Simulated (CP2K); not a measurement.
# C2H2BrO+ (SMILES [O+]#CCBr) at AM1

Aim: the vertical ionisation energy of C2H2BrO+ at AM1, from 2 runs. 

The calculation is run with CP2K 2026.2.

3 further runs of the same task are left out: 1 that didn't finish, 2 set aside as unsound or not needed.

**1. The system as given**

C2H2BrO+: 6 atoms, total charge +1, spin state singlet. As SMILES, `[O+]#CCBr`. The coordinates come from a GFN2-xTB relaxation.

Bond lengths: O1–C2 1.115 Å, C2–C3 1.388 Å, C3–Br4 2.020 Å, C3–H5 1.100 Å, C3–H6 1.100 Å. Angles: O1–C2–C3 175.4°, C2–C3–Br4 99.8°, C2–C3–H5 114.2°, C2–C3–H6 114.2°, Br4–C3–H5 108.9°, Br4–C3–H6 108.9°, H5–C3–H6 110.0°.

**2. Energy and gradient at AM1**

The input, job.inp:

```
&GLOBAL
  PROJECT_NAME job
  RUN_TYPE ENERGY_FORCE
  PRINT_LEVEL MEDIUM
&END GLOBAL
&FORCE_EVAL
  METHOD QS
  &DFT
    CHARGE 1
    &QS
      METHOD AM1
      EPS_DEFAULT 1.0E-10
      &SE
        &COULOMB
          CUTOFF [angstrom] 50
          RC_RANGE [angstrom] 0
        &END COULOMB
        &EXCHANGE
          CUTOFF [angstrom] 50
          RC_RANGE [angstrom] 0
        &END EXCHANGE
      &END SE
    &END QS
    ! cluster boundary conditions
    &POISSON
      PERIODIC NONE
      POISSON_SOLVER ANALYTIC
    &END POISSON
    &SCF
      SCF_GUESS ATOMIC
      EPS_SCF 1.0E-07
      MAX_SCF 80
      ADDED_MOS 8
      &DIAGONALIZATION
        ALGORITHM STANDARD
      &END DIAGONALIZATION
      &MIXING
        METHOD DIRECT_P_MIXING
        ALPHA 0.4
      &END MIXING
    &END SCF
    &PRINT
      &MOMENTS
        PERIODIC F
        REFERENCE COM
        MAX_MOMENT 1
      &END MOMENTS
      &MO ON
        ENERGIES T
        OCCUPATION_NUMBERS T
        NDIGITS 6
        &EACH
          QS_SCF 0
        &END EACH
        ADD_LAST NUMERIC
      &END MO
      &HIRSHFELD OFF
      &END HIRSHFELD
    &END PRINT
  &END DFT
  &SUBSYS
    &CELL
      ABC 12.5 13.1 11.8
      PERIODIC NONE
    &END CELL
    &COORD
      UNIT bohr
      O      0.6866131    -3.5790846     1.3805205
      C      0.5514788    -1.5678302     0.7668698
      C      0.2069628     0.8839950    -0.0972453
      Br    -3.0290042     0.4299883    -2.0718957
      H      1.6955757     1.5508226    -1.3858496
      H     -0.1116261     2.2821089     1.4076003
    &END COORD
    &TOPOLOGY
      &CENTER_COORDINATES
      &END CENTER_COORDINATES
    &END TOPOLOGY
  &END SUBSYS
  &PRINT
    &FORCES ON
    &END FORCES
  &END PRINT
&END FORCE_EVAL
```

Started as:

```sh
OMP_NUM_THREADS=1 cp2k.psmp job.inp > job.out
```

Log:

```text
CP2K| version string:                                       CP2K version 2026.2
[...]
 GLOBAL| Method name                                                        CP2K
[...]
 GLOBAL| Run type                                                   ENERGY_FORCE
[...]
 *** WARNING in qs_environment.F:2210 :: More added MOs requested than     ***
 *** available. The full set of unoccupied MOs will be used. Use           ***
 *** 'ADDED_MOS -1' to always use all available MOs and to get rid of this ***
[...]
                             - Atoms:                                          6
[...]
                             - Spherical basis functions:                     18
[...]
 Number of electrons:                                                         22
[...]
     1 P_Mix/Diag. 0.40E+00    0.0     0.75303795       -29.6383023032 -2.96E+01
[...]
    19 DIIS/Diag.  0.47E-07    0.0     0.00000004       -34.8314972549 -3.55E-14
  *** SCF run converged in    19 steps ***
  Core-core repulsion energy [eV]:                           1256.62066569046146
  Core Hamiltonian energy [eV]:                             -1505.40934646769256
  Two-electron integral energy [eV]:                        -1398.04912265157054
  Electronic energy [eV]:                                   -2204.43390779347783
  Total energy [eV]:                                         -947.81324210301636
  Atomic reference energy [eV]:                               955.92014466807666
  Heat of formation [kcal/mol]:                               186.94962918210388
[...]
 SE_DIPOLE| Moment [Debye]         -5.30849579       0.87497361      -3.66267340
 SE_DIPOLE| Derivative [a.u.]       0.00000000       0.00000000       0.00000000
 ENERGY| Total FORCE_EVAL ( QS ) energy [hartree]            -34.831497254949497
 FORCES| Atomic forces [hartree/bohr]
 FORCES|   Atom     x               y               z               |f|
 FORCES|      1  1.12977080E-02 -1.14685642E-01  3.73054219E-02   1.21128565E-01
 FORCES|      2  2.34023678E-04  7.78629009E-02 -2.01862841E-02   8.04373804E-02
 FORCES|      3 -4.01684394E-02  7.16069465E-03 -2.79106039E-02   4.94346122E-02
 FORCES|      4  1.77560632E-02  9.68291236E-03  8.95533449E-03   2.21186479E-02
 FORCES|      5  1.33540104E-02  6.79042474E-03 -1.13265687E-02   1.87811241E-02
 FORCES|      6 -2.47336589E-03  1.31887093E-02  1.31627004E-02   1.87967091E-02
 FORCES| Sum    -6.17561557E-16 -1.38777878E-16  4.44089210E-16
 FORCES| Total atomic force                                       7.73212004E-16
[...]
```

Wall time 1.5 s (1 thread of Intel Xeon Platinum 8259CL at 2.50GHz (Skylake/Cascade Lake), shared host); peak memory 0.19 GiB.

**3. Doublet [C2H2BrO]2+**

The input, gas.inp:

```
&GLOBAL
    PROJECT gas
    RUN_TYPE ENERGY_FORCE
    PRINT_LEVEL MEDIUM
&END GLOBAL
&FORCE_EVAL
    METHOD QS
    &DFT
        CHARGE 2
        MULTIPLICITY 2
        UKS T
        # Quickstep
        &QS
            METHOD AM1
            EPS_DEFAULT 1.0E-10
            &SE
                &COULOMB
                    CUTOFF [angstrom] 50
                    RC_RANGE [angstrom] 0
                &END COULOMB
                &EXCHANGE
                    CUTOFF [angstrom] 50
                    RC_RANGE [angstrom] 0
                &END EXCHANGE
            &END SE
        &END QS
        # cluster boundary conditions
        &POISSON
            PERIODIC NONE
            POISSON_SOLVER ANALYTIC
        &END POISSON
        # SCF settings
        &SCF
            SCF_GUESS ATOMIC
            EPS_SCF 1.0E-07
            MAX_SCF 150
            ADDED_MOS 4
            &DIAGONALIZATION
                ALGORITHM STANDARD
            &END DIAGONALIZATION
            &MIXING
                METHOD DIRECT_P_MIXING
                ALPHA 0.4
            &END MIXING
        &END SCF
        # extra output
        &PRINT
            &MOMENTS
                PERIODIC F
                REFERENCE COM
                MAX_MOMENT 1
            &END MOMENTS
            &MO ON
                ENERGIES T
                OCCUPATION_NUMBERS T
                NDIGITS 6
                &EACH
                    QS_SCF 0
                &END EACH
                ADD_LAST NUMERIC
            &END MO
            &HIRSHFELD OFF
            &END HIRSHFELD
        &END PRINT
    &END DFT
    # atoms, cell and kinds
    &SUBSYS
        # box in angstrom
        &CELL
            ABC [angstrom] 12.5 13.1 11.8
            PERIODIC NONE
        &END CELL
        &COORD
            UNIT bohr
            O      0.6866131    -3.5790846     1.3805205
            C      0.5514788    -1.5678302     0.7668698
            C      0.2069628     0.8839950    -0.0972453
            Br    -3.0290042     0.4299883    -2.0718957
            H      1.6955757     1.5508226    -1.3858496
            H     -0.1116261     2.2821089     1.4076003
        &END COORD
        &TOPOLOGY
            &CENTER_COORDINATES
            &END CENTER_COORDINATES
        &END TOPOLOGY
    &END SUBSYS
    # extra output
    &PRINT
        &FORCES ON
        &END FORCES
    &END PRINT
&END FORCE_EVAL
```

Started as:

```sh
OMP_NUM_THREADS=1 cp2k.psmp -i gas.inp -o gas.out
```

Log:

```text
CP2K| version string:                                       CP2K version 2026.2
[...]
 GLOBAL| Method name                                                        CP2K
[...]
 GLOBAL| Run type                                                   ENERGY_FORCE
[...]
                             - Atoms:                                          6
[...]
                             - Spherical basis functions:                     18
[...]
 Number of electrons:                                                         11
[...]
     1 P_Mix/Diag. 0.40E+00    0.0     0.38510142       -28.8307556027 -2.88E+01
[...]
    27 DIIS/Diag.  0.57E-07    0.0     0.00000007       -34.2379788587 -1.35E-13
  *** SCF run converged in    27 steps ***
  Core-core repulsion energy [eV]:                           1256.62066569046146
  Core Hamiltonian energy [eV]:                             -1439.82097216390889
  Two-electron integral energy [eV]:                        -1496.92495744862845
  Electronic energy [eV]:                                   -2188.28345088822289
  Total energy [eV]:                                         -931.66278519776165
  Atomic reference energy [eV]:                               955.92014466807666
  Heat of formation [kcal/mol]:                               559.38804266097861
[...]
 SE_DIPOLE| Moment [Debye]         -5.05842513      -0.08630643      -3.24936505
 SE_DIPOLE| Derivative [a.u.]       0.00000000       0.00000000       0.00000000
 ENERGY| Total FORCE_EVAL ( QS ) energy [hartree]            -34.237978858737364
 FORCES| Atomic forces [hartree/bohr]
 FORCES|   Atom     x               y               z               |f|
 FORCES|      1  1.45893530E-02 -9.88452769E-02  3.52906662E-02   1.05965415E-01
 FORCES|      2  7.75963791E-03  3.72600452E-02 -4.69688195E-03   3.83481897E-02
 FORCES|      3 -3.63177095E-02  8.58787834E-03 -2.57897020E-02   4.53633818E-02
 FORCES|      4 -3.73773291E-03  1.58587089E-02 -6.56464078E-03   1.75659843E-02
 FORCES|      5  2.08422999E-02  1.37211680E-02 -1.76637515E-02   3.05725372E-02
 FORCES|      6 -3.13584840E-03  2.34174765E-02  1.94243100E-02   3.05861990E-02
 FORCES| Sum    -8.30932545E-16 -1.42941214E-15  5.55111512E-16
 FORCES| Total atomic force                                       1.74408049E-15
[...]
```

Run time: 1.7 s. Hardware: 1 thread of Intel Xeon Platinum 8259CL at 2.50GHz (Skylake/Cascade Lake), shared host; peak memory 0.19 GiB.

**4. Outcome**

At AM1:

| quantity | value |
| --- | --- |
| singlet C2H2BrO+: total energy | -34.83150 Eh |
| singlet C2H2BrO+: HOMO energy | -16.73 eV |
| singlet C2H2BrO+: LUMO energy | -7.29 eV |
| singlet C2H2BrO+: HOMO–LUMO gap | 9.44 eV |
| singlet C2H2BrO+: heat of formation at this unrelaxed shape | 186.9 kcal/mol |
| singlet C2H2BrO+: largest force on an atom | 6.229 eV/Å |
| doublet [C2H2BrO]2+: total energy | -34.23798 Eh |
| doublet [C2H2BrO]2+: HOMO energy (highest over α and β) | -24.61 eV |
| doublet [C2H2BrO]2+: LUMO energy (lowest over α and β) | -15.55 eV |
| doublet [C2H2BrO]2+: heat of formation at this unrelaxed shape | 559.4 kcal/mol |
| doublet [C2H2BrO]2+: largest force on an atom | 5.449 eV/Å |
| vertical ionisation energy (to the doublet dication) | 16.150 eV |

What this shows: Removing an electron at fixed nuclei costs 16.15 eV (1558 kJ/mol). 
